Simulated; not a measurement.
# LaPd3 (AuCu3 type): from the first guess to the electronic structure, part 2 of 2

What volume does LaPd3 (AuCu3 type) take, and is it a metal or an insulator at this level? The pressure is brought towards zero step by step, and the electronic structure follows.

DFT PBE, scalar-relativistic, plane waves, PAW. The steps go on from the part before.

## (6) A single point with the electronic structure

File input.yaml:

```yaml
crystal:
  lattice:
    - [4.2297667824, 0.0, 0.0]
    - [0.0, 4.2297667824, 0.0]
    - [0.0, 0.0, 4.2297667824]
  atoms:
    - { symbol: La, position: [0.0, 0.0, 0.0] }
    - { symbol: Pd, position: [0.0, 0.5, 0.5] }
    - { symbol: Pd, position: [0.5, 0.5, 0.0] }
    - { symbol: Pd, position: [0.5, 0.0, 0.5] }
basis:
  ecutwfc: 420
  ecutrho_ratio: 4
kpoints:
  mp_grid: { grid: [8, 8, 8] }
  band_path:
    path:
      - [[0.0, 0.0, 0.0], [0.0, 0.5, 0.0], [0.5, 0.5, 0.0], [0.0, 0.0, 0.0], [0.5, 0.5, 0.5], [0.0, 0.5, 0.0]]
      - [[0.5, 0.5, 0.5], [0.5, 0.5, 0.0]]
    npoints: 14
hamiltonian:
  xc: pbe
scf:
  occupations: { method: gaussian, width: 0.05 }
  n_extra_bands: 21
output:
  forces: true
  stress: true
  eigenvalues: true
  populations: true
  hubbard: { sites: [{ species: La, l: f }] }
  dos: { projected: true, de: 0.02, nscf_kmesh: { grid: [12, 12, 12] } }
  bader: true
  write_density: true
  write_potential: true
  elf: true
  volumetric_format: npy
```

Launch:

```sh
$ dft run input.yaml --threads 2 --pin off --max-ram 2662MiB --backend cpu --events-out ev --progress --plain --runs-dir out
```

Output:

```text
Warning: RAYON_NUM_THREADS=2 ignored (pool sized by the plan → 2); use --threads N
La: projections on atomic orbitals take those of the free atom [Kr 4d10] 4f0 5s2 5p6 5d1 6s2, of charge +0.00 (hamiltonian.pseudopotentials.projection_atoms); the dataset's partial waves leave at most 1.9e-5 of an orbital's norm unspanned inside its sphere
scf.n_extra_bands = 21 over 33 filled bands (N_el = 65.0): the run solves 54 bands
Engine: dft, aarch64-unknown-linux-gnu
Pseudopotentials: kind: paw
Pseudopotential: La, paw, valence charge 11, recommended cutoff 420 eV (normal), La.paw
Pseudopotential: Pd, paw, valence charge 18, recommended cutoff 420 eV (normal), Pd.paw
Functional definition: PBE
  parameter kappa = 0.804
  parameter beta = 0.06672455060314922
  exchange = pbe_x(kappa = kappa, mu = beta*pi^2/3)
  correlation = pbe_c(beta = beta)
Crystal: 4 atoms, lattice volume = 75.674 Å³
Basis set: ecut = 420 eV, 1419 PW (Γ), exchange–correlation on 60×60×60 points (8 copies of the dense FFT grid, shifted against one another)
Bands: 54, of which v1, the nominal top of the filled ones, is band 33 counted from 1 (32 counted from 0)
Symmetry: 48 space group operations
Space group: Pm-3m (ITA 221), of the structure as read, at distance tolerance 4.2e-5 Å
k-points: 35 of 512
Non-local potential: La, projectors of the file, l = 0: 3, l = 1: 2, l = 2: 2, l = 3: 3
Non-local potential: Pd, projectors of the file, l = 0: 2, l = 1: 2, l = 2: 2, l = 3: 1
PAW form: soft (Blöchl's): semilocal exchange-correlation on the pseudo side does not see the compensation charge
PAW one-centre angular grid: La, 590 points (default); XC on 64 Gauss nodes
PAW one-centre angular grid: Pd, 590 points (default); XC on 64 Gauss nodes
Initial density: superposition of atomic densities (neutral atoms: chi_scale 0, normalization atom), corrected by the library's trained network
Initial wavefunctions: pseudopotential atomic-orbital guess
Functional: x = pbe(κ = 0.804, μ = 0.2195149727645171), c = pbe(β = 0.06672455060314922)
SCF iter   1: F=—  HF=-27171.841174 eV  |F-HF|=—  |Δ(HF+E_count)|=         —  Δρ=1.18e-3  dr2=6.44e-4  ethr=1.77e-3  ⟨swp⟩=5.5  Hψ=7593  notcnv=0  defer=80
preconditioner: auto → Resta (q_TF=auto, 2.660 Å⁻¹)  ε∞=6.9  [insulator: Δε(μ)=0.065 eV  Ē_g=10.991 eV  σ=0.050 eV  W_gap=0.62  n_scr=26 (ndim 8)  ℏωp=26.7 eV  f_vac=0.000  D(μ)=1.34/eV (n_scr^D=6)  ε∞_Penn≈6.9]
SCF iter   2: F=—  HF=-27171.841111 eV  |F-HF|=—  |Δ(HF+E_count)|=   6.26e-5  Δρ=6.58e-4  dr2=2.38e-4  ethr=9.90e-7  ⟨swp⟩=3.1  Hψ=3354  notcnv=0  defer=145
SCF iter   3: F=—  HF=-27171.841251 eV  |F-HF|=—  |Δ(HF+E_count)|=   1.40e-4  Δρ=9.56e-5  dr2=4.57e-6  ethr=3.66e-7  ⟨swp⟩=2.0  Hψ=1995  notcnv=0  defer=145
SCF iter   4: F=—  HF=-27171.841343 eV  |F-HF|=—  |Δ(HF+E_count)|=   9.23e-5  Δρ=4.03e-5  dr2=7.97e-7  ethr=7.03e-9  ⟨swp⟩=2.1  Hψ=2214  notcnv=0  defer=145
iter 5 did not close the SCF: its close was put off for the readings that it lacked (scf_convergence_deferred on its scf_iter line)
SCF iter   5: F=-27171.841343 eV  HF=-27171.841343 eV  |F-HF|=4.06e-9  |Δ(HF+E_count)|=   3.42e-8  Δρ=5.33e-6  dr2=1.00e-8  ethr=1.23e-9  ⟨swp⟩=2.0  Hψ=1923  notcnv=0  defer=145
SCF iter   6: F=-27171.841343 eV  HF=-27171.841343 eV  |F-HF|=5.09e-11  |Δ(HF+E_count)|=   5.50e-9  Δρ=1.41e-6  dr2=1.22e-9  ethr=1.54e-11  ⟨swp⟩=12.2  Hψ=12422  notcnv=0
SCF 1 converged in 6 iterations: F = -27171.841343 eV  dr2 = 1.22e-9
NSCF: frozen V_eff on 86 k-points
NSCF: frozen V_eff on 84 k-points
SCF converged after 6 iterations
Free energy (F): -27171.841343 eV
Harris-Foulkes:  -27171.841343 eV  (|F-HF|=5.09e-11)
Internal energy: -27171.839728 eV  (E = F + TS)
E sigma→0 (E₀):  -27171.840536 eV
Entropy (-TS):   -0.001615 eV (-0.404 meV/atom)
Fermi energy:    16.622713 eV
--- Per-component energies (eV) ---
  E_band       = -542.585944
  E_kinetic    = 1741.714046
  E_local      = -6729.300597  (includes V_loc(G=0)·N_el)
  E_nonlocal   = 748.054241
  E_hartree    = 2769.450172
  E_xc         = -647.280094
  E_vxc        = -784.871060  (∫ρ·V_xc dr)
  E_paw        = -16670.182227  (= ΣΔE_a)
  E_vpaw       = -1057.085416  (= ΣTr[D̂ρ^β])
  E_aug_tail   = 0.000720  (compensation charges beyond the density's cutoff)
  E_ewald      = -8384.295989
  E_smearing   = -0.001615  (= −TS)
  E_closure    = 0.000000  (closes the sum)
  Σ components = -27171.841343   (vs F -27171.841343, Δ=0.00e0)
--- Forces (eV/Å), atoms counted from 1 ---
  atom   1  La    -0.00000000    -0.00000000     0.00000000
  atom   2  Pd     0.00000000    -0.00000000    -0.00000000
  atom   3  Pd     0.00000000     0.00000000    -0.00000000
  atom   4  Pd     0.00000000    -0.00000000    -0.00000000
  max |Σ_I F_I| component: 7.36e-29 eV/Å
--- Stress (GPa, compression-positive) ---
       -0.000200       0.000000       0.000000
        0.000000      -0.000200       0.000000
        0.000000       0.000000      -0.000200
  P = ⅓ Tr σ = -0.0002 GPa (-0.002 kbar)
--- Band table (eV; the first three rows and the last of 35) ---
  k-point 0: bands = ["-67.1292", "-67.1122", "-67.1122", "-32.9464", "-32.9464", "-32.9464", "-32.9138", "-32.9138", "-32.9138", "-32.7360", "-32.7360", "-32.7360", "-14.8824", "1.3462", "1.3462", "1.3462", "11.3872", "12.1397", "12.1397", "12.6882", "12.6882", "12.6882", "12.9089", "14.4557", "14.4557", "14.4557", "15.5936", "15.5936", "15.9809", "16.4184", "16.4184", "16.4184", "19.3871", "19.3871", "19.3871", "19.6868", "19.6868", "19.6868", "19.9332", "20.0458", "20.0458", "21.6156", "21.6156", "21.6156", "23.1226", "23.1226", "23.1226", "27.3349", "27.3349", "27.3349", "28.2821", "28.6457", "28.6457", "31.8948"]
  k-point 1: bands = ["-67.1287", "-67.1128", "-67.1122", "-32.9447", "-32.9447", "-32.9444", "-32.9145", "-32.9145", "-32.9140", "-32.7384", "-32.7371", "-32.7371", "-14.8780", "1.2746", "1.3395", "1.3395", "11.5841", "12.2527", "12.2861", "12.7426", "12.7984", "12.7984", "13.0033", "14.3802", "14.5133", "14.5133", "15.5210", "15.5902", "15.8932", "16.1807", "16.1807", "16.4187", "18.7868", "19.4242", "19.4242", "19.6615", "19.7026", "19.7026", "19.9564", "19.9874", "20.0559", "21.2470", "21.2470", "21.7369", "23.0706", "23.4361", "23.4361", "26.3256", "27.7449", "27.7449", "28.3391", "29.1712", "29.9323", "31.2143"]
  k-point 2: bands = ["-67.1271", "-67.1144", "-67.1122", "-32.9401", "-32.9401", "-32.9395", "-32.9164", "-32.9164", "-32.9143", "-32.7443", "-32.7397", "-32.7397", "-14.8675", "1.1085", "1.3234", "1.3234", "12.0981", "12.5670", "12.6610", "12.8988", "13.1157", "13.1157", "13.2670", "14.1739", "14.6645", "14.6645", "15.3392", "15.5051", "15.6190", "15.6190", "15.7099", "16.4193", "17.5690", "19.3204", "19.3204", "19.5648", "19.7961", "19.7961", "19.8754", "20.0129", "20.0622", "20.6234", "20.6234", "21.8322", "22.9483", "24.2129", "24.2129", "25.2948", "28.1106", "28.3125", "28.3125", "29.8793", "30.7760", "31.3897"]
  k-point 34: bands = ["-67.1178", "-67.1178", "-67.1178", "-32.9714", "-32.9714", "-32.9714", "-32.8744", "-32.8744", "-32.8744", "-32.8459", "-32.7063", "-32.7063", "-14.8312", "1.1091", "1.1091", "1.1091", "12.3707", "12.3707", "12.3707", "13.1884", "14.0328", "14.0328", "14.0328", "14.6097", "14.6097", "14.6097", "14.6858", "14.6858", "16.1274", "16.1274", "16.1274", "17.1660", "18.9747", "18.9747", "18.9747", "19.3450", "19.3450", "19.3450", "19.9499", "19.9499", "19.9499", "20.4031", "20.5526", "20.5526", "20.5526", "22.9486", "22.9486", "27.6044", "27.6044", "27.6044", "28.2576", "31.2156", "31.2156", "31.2156"]
--- Löwdin populations: 4 sites ---
  site symbol       q [e]
     0     La     12.2451
     1     Pd     17.3487
     2     Pd     17.3487
     3     Pd     17.3487
  spilling = 0.010902 (of n_electrons = 65.000000)
--- Bader charges: 4 sites ---
  site symbol  charge [e]  shift [e]
     0     La      1.4113     0.0000
     1     Pd     -0.4704     0.0000
     2     Pd     -0.4704     0.0000
     3     Pd     -0.4704     0.0000
  estimated error of the sums over rays = 1.8e-4 e
--- Occupation matrices: 1 shell (Löwdin-built; ε = 2.00e-2, provisional) ---
  La0 f_4F: site group Oh (m-3m)
  La0 f_4F -      Tr n = 0.1536  λ = 0.018 0.018 0.018 0.025 0.025 0.025 0.026  [7× z3 0.14 (T1u 0.43) T1u(0.43)]
  Tr n, λ and their labels are of the run-group-symmetrised matrices; stabiliser: 96 of 96 elements of G0×{1,Θ} (closed), max defect 1.2e-16 at τ = 4.2e-3
```

Run time: 35 s. Hardware: 2 threads of Arm Neoverse N1, shared host; peak memory 0.48 GiB.

This gives: volume 18.919 Å³/atom, pressure 0.00 GPa, a metal on this mesh.

Levels next to the Fermi level at the named points, in eV from the Fermi level:

| point | filled | empty |
| --- | --- | --- |
| Γ | -0.20 -0.20 -0.20 | 2.76 2.76 2.76 |
| X | -1.06 -0.95 -0.20 | 2.18 2.18 2.72 |
| M | -1.60 -1.27 -0.44 | 2.15 2.15 3.08 |
| R | -0.49 -0.49 -0.49 | 0.54 2.35 2.35 |

Bands that cross the Fermi level on the path (counted from 0), with the number of crossings: 31: 3, 32: 4.

Counts of states by energy window, in eV from the Fermi level:

| from | to | total | Pd 4d | La 4f | La 5d | La 6s |
| --- | --- | --- | --- | --- | --- | --- |
| -7 | -6 | 0.00 | 0.00 | 0.00 | 0.00 | 0.00 |
| -6 | -5 | 0.03 | 0.00 | 0.00 | 0.00 | 0.02 |
| -5 | -4 | 1.09 | 0.59 | 0.00 | 0.18 | 0.26 |
| -4 | -3 | 9.01 | 7.31 | 0.06 | 0.97 | 0.38 |
| -3 | -2 | 9.49 | 8.60 | 0.07 | 0.50 | 0.11 |
| -2 | -1 | 10.04 | 8.87 | 0.13 | 0.55 | 0.12 |
| -1 | 0 | 3.26 | 2.51 | 0.03 | 0.34 | 0.22 |
| 0 | 1 | 0.76 | 0.10 | 0.04 | 0.30 | 0.18 |
| 1 | 2 | 0.42 | 0.05 | 0.04 | 0.14 | 0.05 |
| 2 | 3 | 6.97 | 0.99 | 1.45 | 3.09 | 0.08 |
| 3 | 4 | 13.60 | 0.40 | 11.66 | 1.05 | 0.05 |
| 4 | 5 | 1.09 | 0.10 | 0.28 | 0.52 | 0.01 |
| 5 | 6 | 1.91 | 0.11 | 0.07 | 0.99 | 0.11 |

The projection uses the shells of the potentials' files: it has no valence p orbitals on La, Pd, so such weight is missing from the shares.

Density in a lattice plane of the grid's cell (edges 4.23 and 4.23 Å, at 0.000 of the third edge), which holds La and Pd.

Ten even steps from '0' (0.10 e/Å³) to '9' (13.91 e/Å³):
```
001100000000000000000110
111100000000000000000111
111000000000000000000011
000000000000000000000000
000000000000000000000000
000000000001110000000000
000000000123332100000000
000000001246764210000000
000000002478987420000000
000000002589998520000000
000000002478987420000000
000000001246764210000000
000000000123332100000000
000000000001110000000000
000000000000000000000000
000000000000000000000000
111000000000000000000011
111100000000000000000111
001100000000000000000110
001110000000000000001110
```
Columns run along the first of these edges and rows up along the second, over one cell in 24 and 20 even steps from the bottom left corner. Atoms in the plane (fractional): La at (0.00, 0.00), Pd at (0.50, 0.50).

ELF in the same plane.

Ten even steps from ' ' (0.02) to '@' (0.82):
```
  ..==%%@@@@##==..................==##@@@@%%==..
==++%%@@@@%%**--......::::::......--**%%@@@@%%++
@@@@@@@@@@##==::....::::::::::....::==##@@@@@@@@
@@@@@@%%**==::....::::::::::::::....::==**%%@@@@
####**++--::....::::----------::::....::--++**##
----::::....::::--====++++++====--::::....::::--
..........::::--==++**********++==--::::........
........::::--==++******++******++==--::::......
......::::::--==++**++==--==++**++==--::::::....
....::::::::--==****++--::--++****==--::::::::..
......::::::--==++**++==--==++**++==--::::::....
........::::--==++******++******++==--::::......
..........::::--==++**********++==--::::........
----::::....::::--====++++++====--::::....::::--
####**++--::....::::----------::::....::--++**##
@@@@@@%%**==::....::::::::::::::....::==**%%@@@@
@@@@@@@@@@##==::....::::::::::....::==##@@@@@@@@
==++%%@@@@%%**--......::::::......--**%%@@@@%%++
  ..==%%@@@@##==..................==##@@@@%%==..
    --##@@@@##==..  ..........  ..==##@@@@##--  
```
Columns run along the first of these edges and rows up along the second, over one cell in 24 and 20 even steps from the bottom left corner. Atoms in the plane (fractional): La at (0.00, 0.00), Pd at (0.50, 0.50).

Both are smooth fields of the valence electrons: close to the nuclei they are not physical.

## (7) Outcome

The summary covers parts 1 to 2. Changes of volume or cell count from the first structure of part 1.

| quantity | value |
| --- | --- |
| space group | Pm-3m (No. 221) |
| conventional cell | a = 4.230 Å, b = 4.230 Å, c = 4.230 Å, α = 90.00°, β = 90.00°, γ = 90.00° |
| volume | 18.919 Å³/atom |
| pressure | 0.00 GPa |
| gap | none (metal) |
| states at the Fermi level | about 1.4 (mean within 0.5 eV; 1.1 at the level itself) per eV per cell |
| Bader charges | La +1.41; Pd -0.47 e |

**Reading.** Over the 3 runs shown the cell moved from 19.08 to 18.92 Å³/atom, a change of -0.9 %, where the pressure is zero within 0.01 GPa. There is no gap at this level of theory; the largest share of the states at the Fermi level is La 5d (44 % of the projected weight, then La 6s with 28 %). The Bader partition leaves La most positive, at +1.41 e.
